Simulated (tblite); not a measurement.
Settings test, tblite on KH

Simulated with tblite 0.8.0. This is a test of settings. The cell was built from a prototype and was relaxed with r2SCAN in plane waves (unnamed code). Not every such cell is a known phase. All runs are without spin polarisation.

It is hexagonal, P6_3/mmc (No. 194); a = 3.896 Å, c = 6.864 Å in the conventional setting, 22.56 Å³ an atom. K is surrounded by 6 H at 2.83 Å; H is surrounded by 6 K at 2.83 Å.

The base run uses GFN1-xTB on a cluster of 72 atoms.

```python
import json
from ase import Atoms
from ase.build import make_supercell
from ase.units import Bohr, GPa, Hartree
from tblite.interface import Calculator

atoms = Atoms(['K', 'K', 'H', 'H'],
              cell=[[3.896113, 0.0, 0.0], [-1.948056, 3.374133, 0.0], [0.0, 0.0, 6.864459]],
              scaled_positions=[[0.0, 0.0, 0.0], [0.0, 0.0, 0.5], [0.333333, 0.666667, 0.25], [0.666667, 0.333333, 0.75]],
              pbc=True)
cluster = make_supercell(atoms, [[3, 0, 0], [0, 3, 0], [0, 0, 2]])
calc = Calculator('GFN1-xTB', cluster.numbers, cluster.positions / Bohr, lattice=cluster.cell[:] / Bohr, periodic=cluster.pbc)
calc.set('temperature', 0.02 / Hartree)
calc.set('max-iter', 150)
res = calc.singlepoint()
levels = res.get('orbital-energies') * Hartree
nv = round(res.get('orbital-occupations').sum() / 2)
cells = len(cluster) // len(atoms)
out = {'energy_per_cell': res.get('energy') * Hartree / cells, 'homo': levels[nv - 1], 'lumo': levels[nv],
       'stress': (-res.get('virial') * Hartree / cluster.get_volume() / GPa).tolist(), 'charges': res.get('charges')[:len(atoms)].tolist(), 'electrons': 2 * nv / cells}
json.dump(out, open('results.json', 'w'))
for key, value in out.items():
    print(key, value)
```

Command: `python run.py`. It took 2.4 s on 1 thread of Arm Neoverse V1, with other jobs on the host, peak memory 0.1 GiB.

It converged with a gap of 6.69 eV and a pressure of -1.52 GPa (positive in compression). xTB was fitted to molecules, so gaps, charges and pressures of solids can be far off.

Each further run moved one setting: mixer-damping (damping of the charge mixer); temperature (electronic temperature in eV); cluster (size of the cluster in conventional cells). Changes are from the base run, which isn't itself converged in every setting; energies of another Hamiltonian, functional, basis or charge aren't compared, and those at a high electronic temperature are mostly its entropy term.

| setting | how it ended | gap change (eV) | energy change (meV/atom) | pressure change (GPa) | time (s) |
| --- | --- | --- | --- | --- | --- |
| mixer-damping = 0.7 | converged | 0.00 | 0.0 | 0.00 | 2.4 |
| temperature = 0.1 | converged | 0.00 | 0.0 | 0.00 | 2.4 |
| mixer-damping = 1.0 (poor on purpose) | converged | 0.00 | 0.0 | 0.00 | 2.4 |
| cluster = 1x1x1 (poor on purpose) | converged | 0.86 | -1039.5 | -2.66 | 0.82 |

mixer-damping = 0.7 changes nothing that matters here. temperature = 0.1 changes nothing that matters here. mixer-damping = 1.0 changes nothing that matters here.
